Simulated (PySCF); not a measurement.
# C5H5FO2: a tour of settings, part 2 of 2

PySCF 2.14.0. Atoms count from 0. Earlier steps stand in the parts before.

**4. Shielding tensors: KT2/ANO-RCC-VDZP**

The job: settings as JSON, then the geometry in Å.

```
{"job": {"kind": "nmr", "xc": "KT2", "basis": "ANO-RCC-VDZP", "pop": false}, "charge": 0, "multiplicity": 1}
C      2.249625    -0.087172    -0.424073
O      1.288090     0.623394     0.344908
C      0.016369     0.340081     0.093315
C     -1.151148     0.796715     0.605865
C     -2.020770    -0.011820    -0.322435
F     -2.800313    -0.967018     0.290043
C     -0.670996    -0.547112    -0.877292
O     -0.357267    -1.354089    -1.701359
H      3.221213     0.258905    -0.078284
H      2.160764    -1.163926    -0.265194
H      2.136376     0.127851    -1.488899
H     -1.403412     1.463747     1.405183
H     -2.672919     0.520928    -1.020478
```

Method: GIAO KT2/ANO-RCC-VDZP NMR shielding, non-relativistic, gas phase.

Standard output:

```text
coarse grid: 11792 points
cycle   1  E = -450.5573740153  dE =  1.412e+00  |g| = 1.105e+00  |ddm| = 5.263e+00
cycle   2  E = -448.8117022508  dE =  1.746e+00  |g| = 3.053e+00  |ddm| = 3.950e+00
cycle   3  E = -450.7479070527  dE = -1.936e+00  |g| = 4.499e-01  |ddm| = 3.489e+00
cycle   4  E = -450.7842194159  dE = -3.631e-02  |g| = 2.793e-01  |ddm| = 9.155e-01
cycle   5  E = -450.8029436350  dE = -1.872e-02  |g| = 8.827e-02  |ddm| = 4.030e-01
cycle   6  E = -450.8048576924  dE = -1.914e-03  |g| = 2.585e-02  |ddm| = 1.237e-01
cycle   7  E = -450.8049971732  dE = -1.395e-04  |g| = 1.217e-02  |ddm| = 3.617e-02
cycle   8  E = -450.8050297705  dE = -3.260e-05  |g| = 1.839e-03  |ddm| = 1.268e-02
cycle   9  E = -450.8050303866  dE = -6.161e-07  |g| = 9.734e-04  |ddm| = 2.604e-03
final grid: 116920 points
cycle  10  E = -450.8129118881  dE = -1.135e-04  |g| = 2.555e-02  |ddm| = 1.101e-01
cycle  11  E = -450.8125263149  dE =  3.856e-04  |g| = 5.125e-02  |ddm| = 6.315e-02
cycle  12  E = -450.8130356826  dE = -5.094e-04  |g| = 6.205e-03  |ddm| = 4.393e-02
cycle  13  E = -450.8130425044  dE = -6.822e-06  |g| = 2.399e-03  |ddm| = 7.113e-03
cycle  14  E = -450.8130437377  dE = -1.233e-06  |g| = 5.277e-04  |ddm| = 2.897e-03
cycle  15  E = -450.8130437848  dE = -4.711e-08  |g| = 3.000e-04  |ddm| = 9.004e-04
cycle  16  E = -450.8130438091  dE = -2.434e-08  |g| = 3.859e-05  |ddm| = 4.242e-04
cycle  17  E = -450.8130438095  dE = -3.689e-10  |g| = 1.065e-05  |ddm| = 5.000e-05
converged SCF energy = -450.8130438095

GIAO shielding tensors (ppm)
atom      isotropic    diamagn.    paramagn.     s11        s22        s33       span
  0 C      131.161     239.968    -108.808    104.049    105.475    183.957     79.908
  1 O      221.345     393.523    -172.178    114.494    267.521    282.019    167.525
  2 C       34.137     255.954    -221.817    -35.211     48.729     88.894    124.105
  3 C       57.054     255.145    -198.091    -22.956     41.432    152.684    175.640
  4 C       91.232     248.673    -157.440     57.118     87.226    129.354     72.236
  5 F      356.435     470.625    -114.189    317.876    348.699    402.730     84.854
  6 C       12.754     254.337    -241.583    -53.664     19.766     72.160    125.824
  7 O     -173.298     403.141    -576.439   -627.102   -215.107    322.316    949.418
  8 H       27.885      28.654      -0.769     24.456     26.508     32.692      8.236
  9 H       27.142      30.696      -3.553     24.032     25.665     31.730      7.698
 10 H       27.288      30.176      -2.888     24.089     25.776     32.000      7.912
 11 H       24.198      33.589      -9.390     20.394     25.812     26.389      5.995
 12 H       25.760      30.257      -4.497     22.885     25.414     28.982      6.097
```

It took 71 s on 1 thread of Intel Xeon 6975P-C, shared host; peak memory 0.68 GiB.

The references, computed at this level on geometries of the same kind, shield at (ppm): ¹H TMS 31.73, ¹³C TMS 189.1, ¹⁹F CFCl3 138.8, ¹⁷O H2O 329.5. Their shielding less the atom's gives the shift. The references are single molecules in the gas phase, so shifts against H2O, NH3, PH3, H3PO4 or CFCl3 are not on the usual liquid scales and can be off by tens of ppm. Atoms listed in one row are averaged.

```csv
atoms,environment,σ (ppm),δ (ppm)
C6,ketone carbonyl carbon,12.8,176.4
C2,alkene carbon bearing oxygen,34.1,155.0
C3,β carbon of a C=C–C=O unit,57.1,132.1
C4,"sp3 CH bonded to F, α to a carbonyl",91.2,97.9
C0,methyl carbon bonded to O,131.2,58.0
H11,hydrogen on a β carbon of a C=C–C=O unit,24.20,7.53
H12,"hydrogen on an sp3 CH bonded to F, α to a carbonyl",25.76,5.97
"H8, H9, H10",hydrogen on a methyl carbon bonded to O,27.44,4.29
O7,ketone oxygen,-173.3,502.8
O1,ether oxygen,221.3,108.2
F5,fluorine on an sp3 carbon,356.4,-217.7
```

Ring of atoms C2, C3, C4, C6: NICS(0) -2.2, NICS(1) -4.3, NICS(1)zz -2.5 ppm (means of both faces; NICS(1) differs between them: -5.5 and -3.1).


**5. TDDFT and polarisability: X3LYP/def2-SVPD in benzene**

The job, as its differences from that of step 4:

```diff
@@ -1,2 +1,2 @@
-{"job": {"kind": "nmr", "xc": "KT2", "basis": "ANO-RCC-VDZP", "pop": false}, "charge": 0, "multiplicity": 1}
+{"job": {"kind": "uv", "xc": "X3LYP", "basis": "def2-SVPD", "solvent": "benzene", "nstates": 25, "ntriplets": 5, "tda": false, "scf": {"conv": 1e-06, "guess": "sap"}}, "charge": 0, "multiplicity": 1}
 C      2.249625    -0.087172    -0.424073
```

Level: TDDFT X3LYP/def2-SVPD, vertical, IEF-PCM benzene (non-equilibrium linear response), core orbitals frozen in the response.

Standard output:

```text
final grid: 116920 points
cycle   1  E = -426.8347064766  dE =  1.332e+01  |g| = 6.060e+00  |ddm| = 8.106e+02
cycle   2  E = -366.7219902025  dE =  6.011e+01  |g| = 1.383e+01  |ddm| = 8.112e+02
cycle   3  E = -437.4608158091  dE = -7.074e+01  |g| = 5.037e+00  |ddm| = 1.155e+02
cycle   4  E = -434.3069812702  dE =  3.154e+00  |g| = 4.806e+00  |ddm| = 1.124e+01
cycle   5  E = -442.4885529912  dE = -8.182e+00  |g| = 1.864e+00  |ddm| = 6.500e+00
cycle   6  E = -443.1948748972  dE = -7.063e-01  |g| = 6.335e-01  |ddm| = 3.657e+00
cycle   7  E = -443.2554107535  dE = -6.054e-02  |g| = 3.592e-01  |ddm| = 1.580e+00
cycle   8  E = -443.2825757011  dE = -2.716e-02  |g| = 1.499e-01  |ddm| = 7.272e-01
cycle   9  E = -443.2875807778  dE = -5.005e-03  |g| = 2.830e-02  |ddm| = 2.177e-01
cycle  10  E = -443.2876964475  dE = -1.157e-04  |g| = 1.602e-02  |ddm| = 6.006e-02
cycle  11  E = -443.2877530372  dE = -5.659e-05  |g| = 3.360e-03  |ddm| = 2.665e-02
cycle  12  E = -443.2877549464  dE = -1.909e-06  |g| = 1.311e-03  |ddm| = 5.513e-03
cycle  13  E = -443.2877552801  dE = -3.337e-07  |g| = 2.849e-04  |ddm| = 2.150e-03
converged SCF energy = -443.2877552801

Static polarisability (au): isotropic 75.172, principal 52.531 77.890 95.094

Singlet excitations
state   eV       nm        f      main configurations
  1   3.9356    315.0   0.00053   H-1->L 0.50, H->L 0.48
  2   5.1232    242.0   0.16956   H->L 0.49, H-1->L 0.47
  3   6.4877    191.1   0.01485   H->L+1 0.40, H-1->L+1 0.32, H-1->L+2 0.09
  4   6.6998    185.1   0.00472   H-2->L 0.92
  5   6.8627    180.7   0.02266   H->L+2 0.64, H->L+1 0.26
  6   7.0065    177.0   0.09618   H-1->L+1 0.55, H-1->L+2 0.18, H->L+2 0.16
  7   7.0901    174.9   0.20704   H-1->L+2 0.61, H->L+1 0.20
  8   7.2297    171.5   0.00832   H-4->L 0.57, H-3->L 0.27, H-5->L 0.10
  9   7.4464    166.5   0.06341   H-3->L 0.42, H-4->L 0.34
 10   7.5946    163.3   0.00622   H->L+3 0.88
 11   7.6320    162.5   0.04643   H-5->L 0.75, H-3->L 0.17
 12   7.7430    160.1   0.00053   H->L+4 0.81, H-1->L+3 0.10
 13   7.7908    159.1   0.00525   H-1->L+3 0.78, H->L+4 0.09
 14   7.9015    156.9   0.02802   H-1->L+4 0.43, H->L+5 0.42
 15   7.9577    155.8   0.03181   H->L+5 0.44, H-1->L+4 0.42
 16   8.1464    152.2   0.00761   H-1->L+5 0.85, H->L+5 0.09
 17   8.2717    149.9   0.01195   H->L+6 0.91
 18   8.3050    149.3   0.00399   H-7->L 0.87
 19   8.4421    146.9   0.00389   H-1->L+6 0.88
 20   8.6129    144.0   0.00936   H->L+7 0.94
 21   8.7492    141.7   0.00324   H-1->L+7 0.91
 22   8.8596    139.9   0.04601   H->L+8 0.85
 23   8.9279    138.9   0.02703   H-2->L+1 0.39, H-6->L 0.38, H-2->L+2 0.10
 24   8.9577    138.4   0.03226   H-2->L+1 0.38, H-6->L 0.37
 25   9.0315    137.3   0.02337   H-1->L+8 0.88

Triplet excitations (Tamm-Dancoff, eV): 3.3709 3.5407 5.9515 6.2188 6.3155
```

Wall time 53 s (1 thread of Intel Xeon 6975P-C, shared host); peak memory 1.1 GiB.

This run: HOMO -7.45 eV, LUMO -1.90 eV; lowest singlet 3.94 eV.

**6. Comparing the runs: electronic excitations**

Excitations and ground-state properties, with basis size and wall time:

```csv
run,lowest singlet (eV),brightest (eV),f,gap (eV),α (Å³),μ (D),functions,time
wB97X-D/def2-SVPD,4.03,7.57,0.245,9.50,9.70,3.16,209,40 s
X3LYP/def2-SVPD in benzene,3.94,7.09,0.207,5.56,11.14,3.57,209,53 s
```

**7. What came out**

The summary covers parts 1 to 2.

| quantity | value |
| --- | --- |
| lowest singlet (wB97X-D/def2-SVPD) | 4.03 eV (308 nm), f = 0.000 |
| brightest single state of those computed | state 6, 7.57 eV, f = 0.245 |
| surface potential, least and greatest | -1.50 V and 1.35 V |
| largest coupling of the table (BP86/aug-pcSseg-1) | ¹J(C,F) C4–F5, -253.9 Hz |
| ¹³C shifts against TMS (KT2/ANO-RCC-VDZP) | 176.4, 155.0, 132.1, 97.9, 58.0 ppm |
| ¹H shifts against TMS (KT2/ANO-RCC-VDZP, means over atoms taken as alike) | 7.53, 5.97, 4.29 ppm |
| ¹⁷O shifts against H2O (KT2/ANO-RCC-VDZP) | 502.8, 108.2 ppm |
| ¹⁹F shifts against CFCl3 (KT2/ANO-RCC-VDZP) | -217.7 ppm |
| range of the lowest singlet | 3.94 to 4.03 eV |

In words: Single values in the summary come from the first run of each kind that ended normally (wB97X-D/def2-SVPD; BP86/aug-pcSseg-1; KT2/ANO-RCC-VDZP), which need not be the best level. The first singlet state (HOMO−1→LUMO 0.50, HOMO→LUMO 0.46) lies at 4.03 eV and is dark; of the 12 states computed, the strongest absorption comes from state 6 at 7.57 eV. Of the pairs tabulated at BP86/aug-pcSseg-1, C4–F5 couples most strongly (-253.9 Hz; Fermi contact -288.0 Hz). Couplings across rotatable bonds belong to this one conformer; where others are populated, the observed values are averages. At KT2/ANO-RCC-VDZP: Shielding is most anisotropic at O7 (span 949 ppm, paramagnetic term -576 ppm). The lowest singlet runs from 3.94 eV (X3LYP/def2-SVPD in benzene) to 4.03 eV (wB97X-D/def2-SVPD), while the orbital gap spans 5.56 to 9.50 eV. The lowest state need not be the same one in every run. The runs solved for a few states only, so the brightest column depends on that window. Couplings from bases without tight functions are rough.
